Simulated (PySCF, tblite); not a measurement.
**C₅H₁₀AlF: geometry, infrared bands and NMR shifts**

Wanted: the infrared bands and NMR shifts of C₅H₁₀AlF (`C=[C](CCC)[AlH][F]`), by calculation.

The runs use tblite 0.8.0 and PySCF 2.14.0, with density-fitted response routines of our own; the level of theory stands in each step. All values are computed, except where a source is named. Atoms are numbered from 0 throughout.

## Step 1: The starting structure

17 atoms, charge 0, multiplicity 1; geometry from: force field or distance geometry start.

Bonds of the start (Å): C0–C1 1.35, C1–C2 1.46, C2–C3 1.51, C3–C4 1.53, C1–Al5 1.95, Al5–F6 1.83, C0–H7 1.08, C0–H8 1.09, C2–H9 1.13, C2–H10 1.10, C3–H11 1.12, C3–H12 1.11, C4–H13 1.08, C4–H14 1.10, C4–H15 1.12, Al5–H16 1.59.

## Step 2: Relaxing the molecule with GFN2-xTB

What the job is given:

```
{"job": {"kind": "relax", "xc": "GFN2-xTB", "basis": "xTB"}, "charge": 0, "multiplicity": 1}
C      2.007100    -1.303000     0.847900
C      1.291100    -0.308400     0.291700
C     -0.086000    -0.545200    -0.140500
C     -1.116400     0.331300     0.523900
C     -2.523000     0.020100     0.021000
Al     2.067900     1.467900     0.063900
F      3.871900     1.639300     0.286400
H      3.022400    -1.195400     1.198500
H      1.513300    -2.264000     0.950300
H     -0.357900    -1.593400     0.174500
H     -0.242400    -0.522800    -1.227400
H     -1.126500     0.243500     1.638400
H     -0.913700     1.383400     0.242600
H     -3.293100     0.246200     0.748700
H     -2.615200    -1.030600    -0.302300
H     -2.727700     0.632300    -0.893500
H      1.221200     2.810800     0.215400
```

On the command line:

```bash
$ OMP_NUM_THREADS=1 python probes_run.py task.json out
```

This one command runs all jobs of the session in turn.

What it wrote:

```text
step      E/eV     max force
  0    -588.69232    2.882
  1    -588.99860    1.916
  2    -589.13952    1.051
  3    -589.18169    0.811
  4    -589.21351    0.527
  5    -589.23975    0.500
  6    -589.25443    0.327
  7    -589.26742    0.342
  8    -589.27564    0.262
  9    -589.28330    0.231
 10    -589.28910    0.256
 11    -589.29420    0.197
 12    -589.29926    0.217
 13    -589.30403    0.204
 14    -589.30817    0.188
 15    -589.31188    0.149
 16    -589.31517    0.143
 17    -589.31844    0.158
 18    -589.32185    0.157
 19    -589.32546    0.181
 20    -589.32964    0.169
 21    -589.33446    0.177
 22    -589.33937    0.204
 23    -589.34410    0.178
 24    -589.34855    0.178
 25    -589.35245    0.152
 26    -589.35616    0.146
 27    -589.35980    0.141
 28    -589.36309    0.127
 29    -589.36598    0.127
 30    -589.36860    0.119
 31    -589.37112    0.126
 32    -589.37398    0.134
 33    -589.37746    0.166
 34    -589.38117    0.156
 35    -589.38407    0.168
 36    -589.38498    0.166
 37    -589.38779    0.095
 38    -589.38938    0.088
 39    -589.39125    0.097
 40    -589.39301    0.094
 41    -589.39480    0.111
 42    -589.39625    0.094
 43    -589.39725    0.060
 44    -589.39789    0.048
 45    -589.39833    0.051
 46    -589.39867    0.048
 47    -589.39900    0.038
 48    -589.39937    0.049
 49    -589.39977    0.059
 50    -589.40019    0.045
 51    -589.40060    0.044
 52    -589.40092    0.043
 53    -589.40125    0.042
 54    -589.40170    0.061
 55    -589.40227    0.067
 56    -589.40286    0.048
 57    -589.40333    0.045
 58    -589.40371    0.046
 59    -589.40416    0.045
 60    -589.40475    0.050
 61    -589.40529    0.044
 62    -589.40562    0.037
 63    -589.40581    0.035
 64    -589.40600    0.030
 65    -589.40621    0.033
 66    -589.40640    0.027
 67    -589.40655    0.031
 68    -589.40669    0.033
 69    -589.40689    0.026
 70    -589.40710    0.024
 71    -589.40724    0.020
 72    -589.40730    0.015
 73    -589.40733    0.016
 74    -589.40737    0.014
 75    -589.40743    0.012
 76    -589.40748    0.014
 77    -589.40752    0.016
 78    -589.40757    0.018
 79    -589.40763    0.024
 80    -589.40774    0.025
 81    -589.40786    0.025
 82    -589.40795    0.028
 83    -589.40801    0.023
 84    -589.40806    0.017
 85    -589.40813    0.018
 86    -589.40820    0.015
 87    -589.40824    0.014
 88    -589.40827    0.011
 89    -589.40829    0.010
```

The steps of the relaxation: (not every step is listed)

| step | energy from step 0 (eV) | largest force (eV/Å) |
| --- | --- | --- |
| 0 | 0.0000 | 2.8821 |
| 1 | -0.3063 | 1.9157 |
| 2 | -0.4472 | 1.0512 |
| 3 | -0.4894 | 0.8113 |
| 4 | -0.5212 | 0.5271 |
| 5 | -0.5474 | 0.4996 |
| 6 | -0.5621 | 0.3269 |
| 7 | -0.5751 | 0.3420 |
| 8 | -0.5833 | 0.2624 |
| 15 | -0.6196 | 0.1491 |
| 22 | -0.6471 | 0.2040 |
| 29 | -0.6737 | 0.1275 |
| 36 | -0.6927 | 0.1663 |
| 43 | -0.7049 | 0.0597 |
| 50 | -0.7079 | 0.0451 |
| 57 | -0.7110 | 0.0453 |
| 64 | -0.7137 | 0.0302 |
| 71 | -0.7149 | 0.0198 |
| 78 | -0.7152 | 0.0176 |
| 84 | -0.7157 | 0.0167 |
| 85 | -0.7158 | 0.0182 |
| 86 | -0.7159 | 0.0146 |
| 87 | -0.7159 | 0.0138 |
| 88 | -0.7160 | 0.0110 |
| 89 | -0.7160 | 0.0099 |

Close pairs (by a distance rule), those that changed most:

| bond | before (Å) | after (Å) | change (Å) |
| --- | --- | --- | --- |
| Al5–F6 | 1.826 | 1.649 | -0.177 |
| Al5–H16 | 1.595 | 1.531 | -0.064 |
| C1–C2 | 1.463 | 1.505 | +0.042 |
| C2–H9 | 1.128 | 1.094 | -0.034 |
| C1–Al5 | 1.952 | 1.985 | +0.033 |
| C4–H15 | 1.119 | 1.088 | -0.032 |
| C3–H11 | 1.118 | 1.093 | -0.025 |
| C2–C3 | 1.507 | 1.528 | +0.021 |

The final coordinates are the input of the step that follows.

## Step 3: Vibrational analysis with GFN2-xTB

What the job is given:

```
{"job": {"kind": "ir", "xc": "GFN2-xTB", "basis": "xTB"}, "charge": 0, "multiplicity": 1}
C      2.086145    -1.344825     0.739191
C      1.273340    -0.386692     0.293080
C     -0.133694    -0.664075    -0.161723
C     -1.106034     0.260229     0.569316
C     -2.527778     0.145743     0.036926
Al     1.948725     1.479841     0.255986
F      3.439739     1.865611     0.845714
H      3.090959    -1.108691     1.066903
H      1.803410    -2.388699     0.800141
H     -0.403851    -1.710588     0.006666
H     -0.202263    -0.463603    -1.235496
H     -1.092846     0.024987     1.636271
H     -0.746364     1.292198     0.454888
H     -3.196022     0.814525     0.574542
H     -2.894706    -0.872163     0.153172
H     -2.560967     0.402996    -1.019378
H      1.215210     2.665234    -0.376648
```

What it wrote:

```text
mode    cm-1     km/mol
  1      27.8      0.17
  2      60.3      0.93
  3      70.9      0.49
  4     119.5      2.30
  5     142.1      3.41
  6     216.2     10.24
  7     232.5      0.72
  8     284.6      1.90
  9     346.9     16.30
 10     413.5     18.90
 11     503.7     87.62
 12     564.0     18.15
 13     643.6    147.81
 14     694.8      1.28
 15     783.5     16.45
 16     800.5    243.51
 17     898.5      0.78
 18     909.1     22.55
 19     921.7     11.66
 20     971.8      2.21
 21    1060.2      6.00
 22    1093.3      0.41
 23    1117.9      4.38
 24    1184.0      2.26
 25    1223.9      0.66
 26    1260.0      0.28
 27    1274.7      0.40
 28    1345.1      1.82
 29    1402.0      1.06
 30    1414.4      1.24
 31    1468.5      0.73
 32    1477.1      0.51
 33    1502.1      3.33
 34    1503.0      2.03
 35    1636.2      1.94
 36    1847.8    359.72
 37    2891.6     56.43
 38    2935.5     36.44
 39    2951.2     52.58
 40    2970.1     41.08
 41    3022.2     33.27
 42    3029.4     40.37
 43    3034.7     46.08
 44    3039.0     33.88
 45    3039.4     52.13
```

The strongest bands and the atoms that carry them (share of the mass-weighted mode):

| cm⁻¹ | km/mol | atoms |
| --- | --- | --- |
| 504 | 87.6 | H16 42 %, C1 29 %, Al5 14 % |
| 644 | 147.8 | H16 84 %, F6 11 % |
| 800 | 243.5 | Al5 47 %, F6 44 % |
| 1848 | 359.7 | H16 96 % |
| 2892 | 56.4 | H12 90 % |
| 2951 | 52.6 | H9 78 %, H10 17 % |
| 3035 | 46.1 | H15 48 %, H13 43 % |
| 3039 | 52.1 | H7 45 %, H8 41 % |

## Step 4: NMR shieldings: PBE0/pcSseg-1

Same as in step 3 but for these lines:

```diff
@@ -1,2 +1,2 @@
-{"job": {"kind": "ir", "xc": "GFN2-xTB", "basis": "xTB"}, "charge": 0, "multiplicity": 1}
+{"job": {"kind": "nmr", "xc": "PBE0", "basis": "pcSseg-1"}, "charge": 0, "multiplicity": 1}
 C      2.086145    -1.344825     0.739191
```

Level: GIAO PBE0/pcSseg-1 NMR shielding, non-relativistic, gas phase.

What it wrote:

```text
coarse grid: 14344 points
cycle   1  E = -538.2262009384  dE =  4.393e-01  |g| = 7.109e-01  |ddm| = 3.586e+00
cycle   2  E = -538.1235147882  dE =  1.027e-01  |g| = 1.093e+00  |ddm| = 1.235e+00
cycle   3  E = -538.3261023284  dE = -2.026e-01  |g| = 1.013e-01  |ddm| = 7.521e-01
cycle   4  E = -538.3281007859  dE = -1.998e-03  |g| = 3.383e-02  |ddm| = 1.033e-01
cycle   5  E = -538.3283571813  dE = -2.564e-04  |g| = 8.399e-03  |ddm| = 3.374e-02
cycle   6  E = -538.3283709291  dE = -1.375e-05  |g| = 4.189e-03  |ddm| = 1.026e-02
cycle   7  E = -538.3283754127  dE = -4.484e-06  |g| = 4.966e-04  |ddm| = 3.769e-03
final grid: 133256 points
cycle   8  E = -538.3763815019  dE = -4.123e-05  |g| = 7.942e-03  |ddm| = 2.688e-02
cycle   9  E = -538.3763766759  dE =  4.826e-06  |g| = 8.994e-03  |ddm| = 1.474e-02
cycle  10  E = -538.3763985327  dE = -2.186e-05  |g| = 5.763e-04  |ddm| = 8.062e-03
cycle  11  E = -538.3763985784  dE = -4.573e-08  |g| = 3.122e-04  |ddm| = 6.642e-04
cycle  12  E = -538.3763985998  dE = -2.137e-08  |g| = 6.145e-05  |ddm| = 2.784e-04
cycle  13  E = -538.3763986006  dE = -8.217e-10  |g| = 2.425e-05  |ddm| = 7.784e-05
converged SCF energy = -538.3763986006

GIAO shielding tensors (ppm)
atom      isotropic    diamagn.    paramagn.     s11        s22        s33       span
  0 C       47.717     251.402    -203.685    -70.894     63.841    150.204    221.098
  1 C       21.407     258.605    -237.198    -84.907     -7.492    156.619    241.526
  2 C      140.050     247.496    -107.446    121.774    133.377    164.998     43.223
  3 C      154.874     250.169     -95.295    139.878    153.886    170.859     30.981
  4 C      169.828     245.126     -75.298    158.558    163.478    187.449     28.891
  5 Al     389.453     795.161    -405.708    324.030    359.058    485.271    161.241
  6 F      319.937     468.907    -148.970    197.424    376.924    385.462    188.038
  7 H       25.654      29.240      -3.586     22.872     23.829     30.261      7.389
  8 H       25.369      30.902      -5.533     21.999     25.014     29.095      7.096
  9 H       29.600      33.161      -3.561     26.202     29.465     33.132      6.930
 10 H       29.321      32.393      -3.073     26.191     29.093     32.678      6.486
 11 H       30.346      32.243      -1.897     26.401     30.082     34.555      8.154
 12 H       29.896      33.413      -3.517     25.174     29.475     35.038      9.863
 13 H       30.372      27.851       2.521     25.827     27.675     37.614     11.787
 14 H       30.635      28.982       1.653     26.367     28.824     36.712     10.345
 15 H       30.675      29.553       1.122     26.668     28.914     36.443      9.776
 16 H       26.878      29.623      -2.745     22.551     26.093     31.991      9.440
```

Run time: 50 s. Hardware: 1 thread of AMD EPYC, shared host; peak memory 0.8 GiB.

The references, computed at this level on geometries of the same kind, shield at (ppm): ¹H TMS 31.72, ¹³C TMS 186.9, ¹⁹F CFCl3 170.9, ²⁷Al AlH4- 490.0. Their shielding less the atom's gives the shift. The references are single molecules in the gas phase, so shifts against H2O, NH3, PH3, H3PO4 or CFCl3 are not on the usual liquid scales and can be off by tens of ppm. Shifts against hydride references such as AlH4− lie on their own scale. Atoms listed in one row are averaged.

| atoms | environment | σ (ppm) | δ (ppm) |
| --- | --- | --- | --- |
| C1 | fully substituted alkene carbon | 21.4 | 165.5 |
| C0 | terminal =CH2 carbon | 47.7 | 139.2 |
| C2 | allylic sp3 CH2 | 140.0 | 46.9 |
| C3 | sp3 CH2 | 154.9 | 32.1 |
| C4 | methyl carbon | 169.8 | 17.1 |
| H8 | hydrogen on a terminal =CH2 carbon | 25.37 | 6.35 |
| H7 | hydrogen on a terminal =CH2 carbon | 25.65 | 6.06 |
| H16 | hydrogen on an aluminium bonded to C, F | 26.88 | 4.84 |
| H9, H10 | hydrogen on an allylic sp3 CH2 | 29.46 | 2.26 |
| H11, H12 | hydrogen on an sp3 CH2 | 30.12 | 1.60 |
| H13, H14, H15 | hydrogen on a methyl carbon | 30.56 | 1.16 |
| Al5 | aluminium bonded to C, F, H | 389.5 | 100.5 |
| F6 | fluorine bonded to Al | 319.9 | -149.0 |

Charges from the same density, by scheme (e):

| atoms | Mulliken | IAO | Hirshfeld | ESP fit |
| --- | --- | --- | --- | --- |
| C0 | -0.07 | -0.28 | -0.10 | -0.40 |
| C1 | -0.63 | -0.32 | -0.14 | -0.31 |
| C2 | -0.10 | -0.25 | -0.07 | -0.07 |
| C3 | -0.32 | -0.23 | -0.06 | 0.24 |
| C4 | -0.25 | -0.42 | -0.12 | -0.38 |
| Al5 | 1.07 | 1.08 | 0.60 | 1.04 |
| F6 | -0.51 | -0.57 | -0.31 | -0.47 |

Mayer bond orders: C0–C1 1.96, C1–C2 0.99, C2–C3 1.01, C3–C4 1.07, C1–Al5 0.83, Al5–F6 0.86.

## Step 5: Results

| quantity | value |
| --- | --- |
| strongest single infrared mode (GFN2-xTB) | 1848 cm⁻¹, 360 km/mol |
| zero-point energy (GFN2-xTB) | 83.4 kcal/mol |
| ¹³C shifts against TMS (PBE0/pcSseg-1) | 165.5, 139.2, 46.9, 32.1, 17.1 ppm |
| ¹H shifts against TMS (PBE0/pcSseg-1, means over atoms taken as alike) | 6.35, 6.06, 4.84, 2.26, 1.60, 1.16 ppm |
| ²⁷Al shifts against AlH4- (PBE0/pcSseg-1) | 100.5 ppm |
| ¹⁹F shifts against CFCl3 (PBE0/pcSseg-1) | -149.0 ppm |

In words: Relaxing lowered the energy by 0.716 eV in 89 steps; the close pair that moved most is Al5–F6, from 1.826 to 1.649 Å. No mode is imaginary among the 45: a minimum at this level. The strongest single mode, at 1848 cm⁻¹, moves mainly H16. Unscaled tight-binding wavenumbers are off by several per cent, some by more. Its intensities can rank the bands wrongly. At PBE0/pcSseg-1: The largest span, 242 ppm, is at C1, where the paramagnetic term is -237 ppm.
